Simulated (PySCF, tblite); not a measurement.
# C₄H₄BBrF₂: geometry, infrared bands and NMR shifts

Wanted: the infrared bands and NMR shifts of C₄H₄BBrF₂ (`FCC1=C[C@@H]1B(F)Br`), by calculation.

The runs use tblite 0.8.0 and PySCF 2.14.0, with density-fitted response routines of our own; the level of theory stands in each step. All values are computed, except where a source is named. Atoms are numbered from 0 throughout.

**1. The starting structure**

12 atoms, charge 0, multiplicity 1; geometry from: force field or distance geometry start.

Bonds of the start (Å): F0–C1 1.37, C1–C2 1.50, C2–C3 1.45, C3–C4 1.41, C4–B5 1.59, B5–F6 1.45, B5–Br7 2.00, C4–C2 1.39, C1–H8 1.12, C1–H9 1.12, C3–H10 1.08, C4–H11 1.10.

**2. Optimising the geometry with GFN2-xTB**

Job settings and geometry (Å):

```
{"job": {"kind": "relax", "xc": "GFN2-xTB", "basis": "xTB"}, "charge": 0, "multiplicity": 1}
F     -1.815700     0.007900    -1.823200
C     -1.706300    -0.529500    -0.568400
C     -0.579000     0.136000     0.169500
C      0.016900     1.343800     0.713800
C      0.646100     0.088100     0.829800
B      1.862000    -0.102500    -0.179300
F      2.794400     0.986300    -0.411700
Br     2.308000    -1.924800    -0.858200
H     -1.479300    -1.621900    -0.642600
H     -2.652400    -0.390100     0.005200
H     -0.008300     2.400800     0.916000
H      0.614800    -0.394700     1.823000
```

Run with:

```
$ OMP_NUM_THREADS=1 python probes_run.py task.json out
```

One launch serves the whole session: the jobs run in the order shown.

**Question.** This job is followed by: GFN2-xTB harmonic vibrations, gas phase; GIAO PBE0/pcSseg-1 NMR shielding, non-relativistic, gas phase. Predict these results of the whole session: strongest single infrared mode (GFN2-xTB); zero-point energy (GFN2-xTB); ¹³C shifts against TMS (PBE0/pcSseg-1); ¹H shifts against TMS (PBE0/pcSseg-1); ¹⁹F shifts against CFCl3 (PBE0/pcSseg-1); ¹¹B shifts against BF3·OEt2 (PBE0/pcSseg-1); ⁷⁹Br shifts against HBr (PBE0/pcSseg-1).

**Answer**, as computed:

```
                                   quantity                         value
  strongest single infrared mode (GFN2-xTB)         1260 cm⁻¹, 340 km/mol
               zero-point energy (GFN2-xTB)                 45.5 kcal/mol
     ¹³C shifts against TMS (PBE0/pcSseg-1)  120.2, 106.0, 84.0, 18.1 ppm
      ¹H shifts against TMS (PBE0/pcSseg-1)    6.71, 5.94, 5.89, 1.42 ppm
   ¹⁹F shifts against CFCl3 (PBE0/pcSseg-1)             -21.8, -253.8 ppm
¹¹B shifts against BF3·OEt2 (PBE0/pcSseg-1)                      50.0 ppm
    ⁷⁹Br shifts against HBr (PBE0/pcSseg-1)                       314 ppm
```

In words: The optimisation took 115 steps and gained 2.065 eV; among the close pairs (by a distance rule), C2–C3 changed most, from 1.453 to 1.288 Å. All 30 modes are real, so the xTB geometry is a minimum. The strongest single mode, at 1260 cm⁻¹, moves mainly B5. GFN2-xTB is a fitted tight-binding method: band positions and strengths are rough. Its intensities can rank the bands wrongly. H10 (hydrogen on an alkene CH) lies farthest downfield among hydrogen, at 6.71 ppm; olefinic region. At PBE0/pcSseg-1: Shielding is most anisotropic at Br7 (span 1031 ppm, paramagnetic term -817 ppm). Spin-orbit coupling is left out, which matters for shieldings and couplings at and beside the heavy atoms.

Wall time with 12 atoms in the input: PBE0/pcSseg-1 NMR shielding in PySCF, 48 s, on one thread of Arm Neoverse N1. Time covers all that its run computed. The hosts were shared with other jobs.
